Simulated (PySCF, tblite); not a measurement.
# C₅H₉B₂BrSi: geometry, infrared bands and NMR shifts

What infrared bands and NMR shifts should C₅H₉B₂BrSi (`C#CB[Si@@H](BBr)C1CC1`) show?

The runs use tblite 0.8.0 and PySCF 2.14.0, with density-fitted response routines of our own; the level of theory stands in each step. All values are computed, except where a source is named. Atoms are numbered from 0 throughout.

**1. The molecule as given**

18 atoms, charge 0, multiplicity 1; geometry from: force field or distance geometry start.

Bonds of the start (Å): C0–C1 1.23, C1–B2 1.53, B2–Si3 1.93, Si3–B4 1.96, B4–Br5 1.99, Si3–C6 1.84, C6–C7 1.51, C7–C8 1.54, C8–C6 1.52, C0–H9 1.05, B2–H10 1.18, Si3–H11 1.46, B4–H12 1.18, C6–H13 1.11, C7–H14 1.10, C7–H15 1.12, C8–H16 1.10, C8–H17 1.10.

**2. Relaxing the molecule with GFN2-xTB**

What the job is given:

```
{"job": {"kind": "relax", "xc": "GFN2-xTB", "basis": "xTB"}, "charge": 0, "multiplicity": 1}
C      4.150600     0.103800    -0.950700
C      3.022700     0.269600    -0.477600
B      1.648200     0.481400     0.153500
Si     0.124700    -0.341300    -0.696000
B      0.432900    -2.271700    -0.595600
Br    -0.356900    -3.231100     0.963400
C     -1.485100     0.005900     0.121100
C     -1.908800     1.415500     0.461400
C     -2.469100     0.716700    -0.785900
H      5.113800    -0.016100    -1.361600
H      1.585800     1.080100     1.167200
H      0.021100     0.026400    -2.102300
H      1.418800    -2.680600    -1.097400
H     -1.877900    -0.805900     0.770100
H     -1.190700     2.238700     0.342500
H     -2.668000     1.498700     1.282000
H     -3.516800     0.378200    -0.757500
H     -2.054100     1.137900    -1.713100
```

The run is started by

```bash
> OMP_NUM_THREADS=1 python probes_run.py task.json out
```

One launch serves the whole session: the jobs run in the order shown.

Output:

```text
step      E/eV     max force
  0    -637.82789    2.524
  1    -637.98024    4.683
  2    -638.16471    1.446
  3    -638.23458    0.543
  4    -638.26728    0.480
  5    -638.29824    0.513
  6    -638.32951    0.511
  7    -638.34405    0.287
  8    -638.35387    0.240
  9    -638.36255    0.240
 10    -638.36993    0.237
 11    -638.37530    0.223
 12    -638.37997    0.188
 13    -638.38494    0.191
 14    -638.38981    0.174
 15    -638.39343    0.147
 16    -638.39562    0.120
 17    -638.39714    0.097
 18    -638.39843    0.094
 19    -638.39950    0.077
 20    -638.40040    0.084
 21    -638.40126    0.088
 22    -638.40218    0.075
 23    -638.40306    0.073
 24    -638.40380    0.065
 25    -638.40436    0.072
 26    -638.40480    0.060
 27    -638.40514    0.040
 28    -638.40541    0.038
 29    -638.40566    0.058
 30    -638.40598    0.083
 31    -638.40643    0.099
 32    -638.40702    0.091
 33    -638.40763    0.052
 34    -638.40824    0.060
 35    -638.40888    0.072
 36    -638.40961    0.109
 37    -638.41037    0.108
 38    -638.41104    0.066
 39    -638.41156    0.049
 40    -638.41201    0.063
 41    -638.41248    0.088
 42    -638.41297    0.084
 43    -638.41347    0.057
 44    -638.41390    0.044
 45    -638.41423    0.048
 46    -638.41447    0.046
 47    -638.41467    0.035
 48    -638.41487    0.040
 49    -638.41508    0.041
 50    -638.41527    0.043
 51    -638.41545    0.035
 52    -638.41564    0.037
 53    -638.41588    0.039
 54    -638.41619    0.052
 55    -638.41653    0.049
 56    -638.41686    0.038
 57    -638.41713    0.042
 58    -638.41734    0.032
 59    -638.41751    0.029
 60    -638.41770    0.036
 61    -638.41792    0.044
 62    -638.41819    0.041
 63    -638.41846    0.037
 64    -638.41868    0.032
 65    -638.41887    0.030
 66    -638.41906    0.033
 67    -638.41926    0.037
 68    -638.41945    0.036
 69    -638.41961    0.027
 70    -638.41977    0.027
 71    -638.41995    0.035
 72    -638.42017    0.037
 73    -638.42038    0.030
 74    -638.42054    0.025
 75    -638.42067    0.028
 76    -638.42078    0.025
 77    -638.42090    0.025
 78    -638.42105    0.027
 79    -638.42120    0.040
 80    -638.42131    0.045
 81    -638.42142    0.027
 82    -638.42152    0.020
 83    -638.42162    0.030
 84    -638.42174    0.039
 85    -638.42189    0.042
 86    -638.42207    0.034
 87    -638.42229    0.037
 88    -638.42258    0.053
 89    -638.42294    0.064
 90    -638.42332    0.112
 91    -638.42361    0.034
 92    -638.42384    0.041
 93    -638.42396    0.023
 94    -638.42406    0.040
 95    -638.42412    0.037
 96    -638.42425    0.039
 97    -638.42434    0.023
 98    -638.42443    0.022
 99    -638.42451    0.033
100    -638.42461    0.035
101    -638.42474    0.030
102    -638.42489    0.033
103    -638.42504    0.030
104    -638.42517    0.038
105    -638.42529    0.031
106    -638.42544    0.054
107    -638.42565    0.039
108    -638.42601    0.039
109    -638.42625    0.046
110    -638.42644    0.049
111    -638.42670    0.050
112    -638.42709    0.051
113    -638.42819    0.196
114    -638.42939    0.083
115    -638.43017    0.044
116    -638.43069    0.088
117    -638.43095    0.051
118    -638.43128    0.041
119    -638.43156    0.040
120    -638.43207    0.040
121    -638.43237    0.070
122    -638.43257    0.031
123    -638.43275    0.031
124    -638.43290    0.027
125    -638.43306    0.033
126    -638.43332    0.042
127    -638.43359    0.065
128    -638.43382    0.083
129    -638.43402    0.093
130    -638.43420    0.096
131    -638.43440    0.032
132    -638.43452    0.043
133    -638.43460    0.032
134    -638.43466    0.017
135    -638.43473    0.034
136    -638.43479    0.021
137    -638.43488    0.024
138    -638.43498    0.021
139    -638.43506    0.021
140    -638.43512    0.020
141    -638.43518    0.021
142    -638.43524    0.022
143    -638.43531    0.019
144    -638.43541    0.023
145    -638.43554    0.029
146    -638.43573    0.029
147    -638.43597    0.034
148    -638.43620    0.030
149    -638.43637    0.033
150    -638.43650    0.033
151    -638.43656    0.050
152    -638.43675    0.022
153    -638.43691    0.024
154    -638.43708    0.027
155    -638.43714    0.025
156    -638.43718    0.020
157    -638.43723    0.015
158    -638.43727    0.013
159    -638.43729    0.014
160    -638.43731    0.013
161    -638.43733    0.016
162    -638.43735    0.010
163    -638.43737    0.010
```

Along the way: (not every step is listed)

| step | energy from step 0 (eV) | largest force (eV/Å) |
| --- | --- | --- |
| 0 | 0.0000 | 2.5235 |
| 1 | -0.1523 | 4.6832 |
| 2 | -0.3368 | 1.4458 |
| 3 | -0.4067 | 0.5431 |
| 4 | -0.4394 | 0.4799 |
| 5 | -0.4703 | 0.5134 |
| 6 | -0.5016 | 0.5110 |
| 7 | -0.5162 | 0.2871 |
| 8 | -0.5260 | 0.2398 |
| 23 | -0.5752 | 0.0730 |
| 38 | -0.5831 | 0.0662 |
| 53 | -0.5880 | 0.0388 |
| 68 | -0.5916 | 0.0358 |
| 83 | -0.5937 | 0.0301 |
| 98 | -0.5965 | 0.0224 |
| 113 | -0.6003 | 0.1958 |
| 128 | -0.6059 | 0.0832 |
| 143 | -0.6074 | 0.0193 |
| 158 | -0.6094 | 0.0133 |
| 159 | -0.6094 | 0.0139 |
| 160 | -0.6094 | 0.0134 |
| 161 | -0.6094 | 0.0158 |
| 162 | -0.6095 | 0.0099 |
| 163 | -0.6095 | 0.0096 |

Distances of close pairs at the start and the end, largest changes first:

| bond | before (Å) | after (Å) | change (Å) |
| --- | --- | --- | --- |
| B4–Br5 | 1.994 | 1.868 | -0.126 |
| Si3–C6 | 1.838 | 1.906 | +0.067 |
| B2–Si3 | 1.929 | 1.974 | +0.046 |
| C7–C8 | 1.536 | 1.493 | -0.043 |
| C7–H15 | 1.121 | 1.080 | -0.041 |
| C1–B2 | 1.527 | 1.489 | -0.038 |
| Si3–H11 | 1.457 | 1.485 | +0.028 |
| C6–H13 | 1.111 | 1.085 | -0.026 |

The next job starts from the end point, and lists it.

**3. Vibrational analysis with GFN2-xTB**

What the job is given:

```
{"job": {"kind": "ir", "xc": "GFN2-xTB", "basis": "xTB"}, "charge": 0, "multiplicity": 1}
C      4.078260     0.740625    -0.794277
C      3.060862     0.420645    -0.224830
B      1.792181     0.031805     0.450657
Si     0.228851    -0.506045    -0.628190
B      0.187215    -2.479833    -0.661438
Br    -0.511004    -3.432183     0.785576
C     -1.367450     0.156113     0.174613
C     -1.727063     1.608433     0.051787
C     -2.530300     0.581518    -0.674887
H      4.965935     1.022394    -1.283249
H      1.768272     0.000707     1.622815
H      0.215126     0.049658    -2.005147
H      0.674812    -3.130647    -1.508617
H     -1.635546    -0.302759     1.120704
H     -1.077470     2.248016    -0.527626
H     -2.174427     2.104702     0.900675
H     -3.530375     0.368177    -0.326610
H     -2.426639     0.524989    -1.748374
```

Output:

```text
mode    cm-1     km/mol
  1      13.9      0.07
  2      24.7      0.60
  3      37.6      2.93
  4      59.3      1.19
  5      86.8      0.46
  6     107.0      1.62
  7     129.1      1.02
  8     207.9      1.36
  9     262.6      1.19
 10     272.4      2.03
 11     298.4     11.70
 12     356.5      1.03
 13     507.7     22.69
 14     539.2      9.39
 15     604.8     31.36
 16     610.7     26.77
 17     640.6     14.66
 18     653.4     15.08
 19     669.5     28.22
 20     682.9    125.48
 21     706.3     10.21
 22     762.1     26.74
 23     808.9      2.91
 24     842.6      3.05
 25     917.5     10.65
 26     961.7      1.23
 27    1001.0     29.66
 28    1018.7     32.25
 29    1049.0    145.76
 30    1069.9      2.97
 31    1071.8      0.15
 32    1083.4     28.51
 33    1111.4      0.73
 34    1159.8      0.50
 35    1241.6      2.65
 36    1342.3      7.29
 37    1447.9      0.08
 38    1488.8      1.89
 39    2094.8    399.59
 40    2164.5     31.09
 41    2615.1     89.04
 42    2618.7     70.07
 43    3014.9     40.81
 44    3074.4      2.68
 45    3077.5     21.58
 46    3079.6     28.05
 47    3094.5     68.78
 48    3362.1      0.12
```

Which atoms move in the most intense modes:

| cm⁻¹ | km/mol | atoms |
| --- | --- | --- |
| 683 | 125.5 | H11 74 % |
| 1019 | 32.2 | H13 30 %, H15 15 %, H16 13 %, H14 12 % |
| 1049 | 145.8 | H12 75 %, B4 19 % |
| 2095 | 399.6 | H11 97 % |
| 2615 | 89.0 | H12 92 % |
| 2619 | 70.1 | H10 92 % |
| 3015 | 40.8 | H13 91 % |
| 3094 | 68.8 | H17 29 %, H16 21 %, H14 20 %, H15 19 % |

**4. Shielding tensors: PBE0/pcSseg-1**

The job, as its differences from that of step 3:

```diff
@@ -1,2 +1,2 @@
-{"job": {"kind": "ir", "xc": "GFN2-xTB", "basis": "xTB"}, "charge": 0, "multiplicity": 1}
+{"job": {"kind": "nmr", "xc": "PBE0", "basis": "pcSseg-1"}, "charge": 0, "multiplicity": 1}
 C      4.078260     0.740625    -0.794277
```

Level: GIAO PBE0/pcSseg-1 NMR shielding, non-relativistic, gas phase.

Output:

```text
coarse grid: 72256 points
cycle   1  E = -3108.0926018964  dE = -1.376e-01  |g| = 8.010e-01  |ddm| = 4.028e+00
cycle   2  E = -3108.0731313077  dE =  1.947e-02  |g| = 6.252e-01  |ddm| = 9.958e-01
cycle   3  E = -3108.1312976563  dE = -5.817e-02  |g| = 2.810e-01  |ddm| = 7.139e-01
cycle   4  E = -3108.1485500109  dE = -1.725e-02  |g| = 1.110e-01  |ddm| = 2.447e-01
cycle   5  E = -3108.1515853882  dE = -3.035e-03  |g| = 2.190e-02  |ddm| = 9.941e-02
cycle   6  E = -3108.1517045757  dE = -1.192e-04  |g| = 4.616e-03  |ddm| = 2.368e-02
cycle   7  E = -3108.1517093326  dE = -4.757e-06  |g| = 1.311e-03  |ddm| = 6.781e-03
final grid: 151808 points
cycle   8  E = -3108.1517369466  dE =  4.006e-07  |g| = 1.880e-03  |ddm| = 4.882e-03
cycle   9  E = -3108.1517356174  dE =  1.329e-06  |g| = 2.901e-03  |ddm| = 5.555e-03
cycle  10  E = -3108.1517379015  dE = -2.284e-06  |g| = 5.235e-04  |ddm| = 3.141e-03
cycle  11  E = -3108.1517379718  dE = -7.034e-08  |g| = 5.561e-05  |ddm| = 4.082e-04
cycle  12  E = -3108.1517379726  dE = -8.390e-10  |g| = 1.431e-05  |ddm| = 7.954e-05
converged SCF energy = -3108.1517379726

GIAO shielding tensors (ppm)
atom      isotropic    diamagn.    paramagn.     s11        s22        s33       span
  0 C       10.456     261.041    -250.585    -12.035     13.624     29.780     41.815
  1 C       83.687     254.549    -170.862    -24.525    -21.933    297.520    322.046
  2 B        6.094     196.735    -190.641   -120.649     -0.749    139.681    260.330
  3 Si     374.547     881.527    -506.981    349.913    355.680    418.046     68.134
  4 B       -6.746     194.114    -200.859   -118.156    -23.126    121.045    239.201
  5 Br    1728.447    3124.700   -1396.253    847.605   1325.199   3012.538   2164.933
  6 C      191.829     251.129     -59.300    168.210    179.932    227.346     59.136
  7 C      183.786     251.167     -67.381    154.364    178.398    218.596     64.232
  8 C      182.569     254.930     -72.361    150.481    178.108    219.117     68.637
  9 H       23.915      33.009      -9.095     21.170     24.677     25.898      4.728
 10 H       22.705      29.116      -6.411     13.094     26.403     28.619     15.525
 11 H       28.000      30.537      -2.537     24.039     27.133     32.828      8.790
 12 H       22.049      28.306      -6.257     16.529     23.474     26.143      9.615
 13 H       31.223      32.334      -1.112     23.390     28.664     41.614     18.224
 14 H       31.751      31.553       0.198     25.290     29.065     40.898     15.608
 15 H       31.034      30.231       0.804     24.902     26.813     41.387     16.485
 16 H       31.091      30.307       0.784     25.248     26.710     41.315     16.067
 17 H       31.739      31.597       0.142     25.526     28.964     40.726     15.200
```

Run time: 2.1 min. Hardware: 1 thread of Arm Neoverse N1, shared host; peak memory 1 GiB.

The references, computed at this level on geometries of the same kind, shield at (ppm): 1H TMS 31.72, 13C TMS 186.9, 29Si TMS 349.2, 11B BF3·OEt2 100.1, 79Br HBr 2622. Their shielding less the atom's gives the shift. The references are single molecules in the gas phase.

| atoms | environment | σ (ppm) | δ (ppm) | δ scaled to CDCl3 |
| --- | --- | --- | --- | --- |
| C0 | terminal alkyne carbon | 10.5 | 176.5 | 170.3 |
| C1 | alkyne carbon | 83.7 | 103.2 | 98.8 |
| C8 | three-membered-ring carbon | 182.6 | 4.4 | 2.3 |
| C7 | three-membered-ring carbon | 183.8 | 3.1 | 1.1 |
| C6 | three-membered-ring carbon | 191.8 | -4.9 | -6.7 |
| H12 | hydrogen on a boron bonded to Br, Si | 22.05 | 9.67 | – |
| H10 | hydrogen on a boron bonded to C, Si | 22.71 | 9.01 | – |
| H9 | hydrogen on a terminal alkyne carbon | 23.91 | 7.80 | 7.46 |
| H11 | hydrogen on a silicon bonded to C, 2 B | 28.00 | 3.72 | – |
| H15 | hydrogen on a three-membered-ring carbon | 31.03 | 0.68 | 0.75 |
| H16 | hydrogen on a three-membered-ring carbon | 31.09 | 0.63 | 0.70 |
| H13 | hydrogen on a three-membered-ring carbon | 31.22 | 0.49 | 0.57 |
| H17 | hydrogen on a three-membered-ring carbon | 31.74 | -0.02 | 0.08 |
| H14 | hydrogen on a three-membered-ring carbon | 31.75 | -0.03 | 0.07 |
| B4 | boron bonded to Br, Si, H | -6.7 | 106.8 | – |
| B2 | boron bonded to C, Si, H | 6.1 | 94.0 | – |
| Si3 | silicon bonded to C, 2 B, H | 374.5 | -25.4 | – |
| Br5 | bromine bonded to B | 1728 | 894 | – |

The scaled column applies a straight-line fit of computed shieldings to shifts measured in CDCl3, with any fitted terms for Cl, Br or S neighbours (root-mean-square error 0.16 ppm for H, 1.9 ppm for C).

Charges from the same density, by scheme (e):

| atoms | Mulliken | IAO | Hirshfeld | ESP fit |
| --- | --- | --- | --- | --- |
| C0 | -0.23 | -0.16 | -0.06 | -0.33 |
| C1 | -0.03 | -0.11 | -0.11 | -0.15 |
| B2 | 0.10 | -0.12 | 0.09 | 0.35 |
| Si3 | 0.44 | 0.61 | 0.21 | 0.05 |
| B4 | -0.01 | -0.23 | 0.05 | 0.11 |
| Br5 | -0.18 | 0.05 | 0.00 | -0.08 |
| C6 | -0.54 | -0.39 | -0.13 | -0.09 |
| C7 | -0.20 | -0.28 | -0.09 | -0.42 |
| C8 | -0.20 | -0.28 | -0.09 | -0.25 |

Mayer bond orders: C0–C1 2.42, C1–B2 1.12, B2–Si3 0.93, Si3–B4 0.93, B4–Br5 1.20, Si3–C6 0.84, C6–C7 0.96, C7–C8 0.98, C8–C6 0.96.

Ring of atoms C6, C7, C8: NICS(0) -45.5, NICS(1) -8.8, NICS(1)zz -24.0 ppm (means of both faces).

In rings of three or four atoms NICS is ruled by the nearby σ bonds, so it says little on aromaticity.

Orbitals, density, ELF and potential are computed afterwards from the orbital file.

Frontier orbitals at PBE0/pcSseg-1, with the share of their density that lies nearest to each atom:

| orbital | energy (eV) | lies on |
| --- | --- | --- |
| HOMO | -7.24 | Br5 18 %; Si3 15 %; C0 12 % |
| LUMO | -2.96 | B2 35 %; B4 18 %; C0 14 % |

ELF in a plane through or near 7 of the atoms.

Ten even steps from ' ' (0.00) to '@' (1.00):
```
                                                        
                                                        
                                                        
                                                        
                                ..                      
              ....          ++@@@@##                    
      ++@@%%======::        ##@@@@@@--..                
      @@@@@@****##++..        ##%%**##++..              
      ##@@@@::##%%++....::::    ::++%%**++--            
        ::==**%%##==..--==::--==--++**++@@@@==          
          ..==++==..::==..##  ##++##**%%@@@@==          
            ..::    ..--..::..==::------**++            
                      ==@@@@%%::                        
                    ::++--..==..                        
                  ..%%@@%%..::::..                      
                  ..##@@%%==::--::..                    
                    ....    ..--::                      
                            ....                        
                                                        
                                                        
```
The map spans 15.0 Å across and 12.1 Å up, centred on the molecule. Atoms in the plane (x, y in Å): C0 (-4.0, 1.1), Si3 (-0.3, -0.5), B4 (-0.4, -2.5), C8 (2.5, 0.3), H9 (-4.9, 1.5), H14 (1.3, 2.1), H16 (3.5, 0.0).

On the surface of density 0.002 e/bohr³ the electrostatic potential runs from -0.60 V near C1 to 1.52 V near H9.

**5. Summary of results**

```
                                   quantity                                                       value
  strongest single infrared mode (GFN2-xTB)                                       2095 cm⁻¹, 400 km/mol
               zero-point energy (GFN2-xTB)                                               77.3 kcal/mol
     13C shifts against TMS (PBE0/pcSseg-1)                            176.5, 103.2, 4.4, 3.1, -4.9 ppm
      1H shifts against TMS (PBE0/pcSseg-1)  9.67, 9.01, 7.80, 3.72, 0.68, 0.63, 0.49, -0.02, -0.03 ppm
11B shifts against BF3·OEt2 (PBE0/pcSseg-1)                                             106.8, 94.0 ppm
    29Si shifts against TMS (PBE0/pcSseg-1)                                                   -25.4 ppm
    79Br shifts against HBr (PBE0/pcSseg-1)                                                     894 ppm
      surface potential, least and greatest                                          -0.60 V and 1.52 V
```

The optimisation took 163 steps and gained 0.609 eV; among the close pairs (by a distance rule), B4–Br5 changed most, from 1.994 to 1.868 Å. No mode is imaginary among the 48: a minimum at this level. The strongest single mode, at 2095 cm⁻¹, moves mainly H11. Unscaled tight-binding wavenumbers are off by several per cent, some by more. Its intensities can rank the bands wrongly. At PBE0/pcSseg-1: Shielding is most anisotropic at Br5 (span 2165 ppm, paramagnetic term -1396 ppm). At PBE0/pcSseg-1, counted by nearest atom on the grid, the HOMO lies on Br5 18 %; Si3 15 %, the LUMO on B2 35 %; B4 18 %. Spin-orbit coupling is left out, which matters for shieldings and couplings at and beside the heavy atoms.
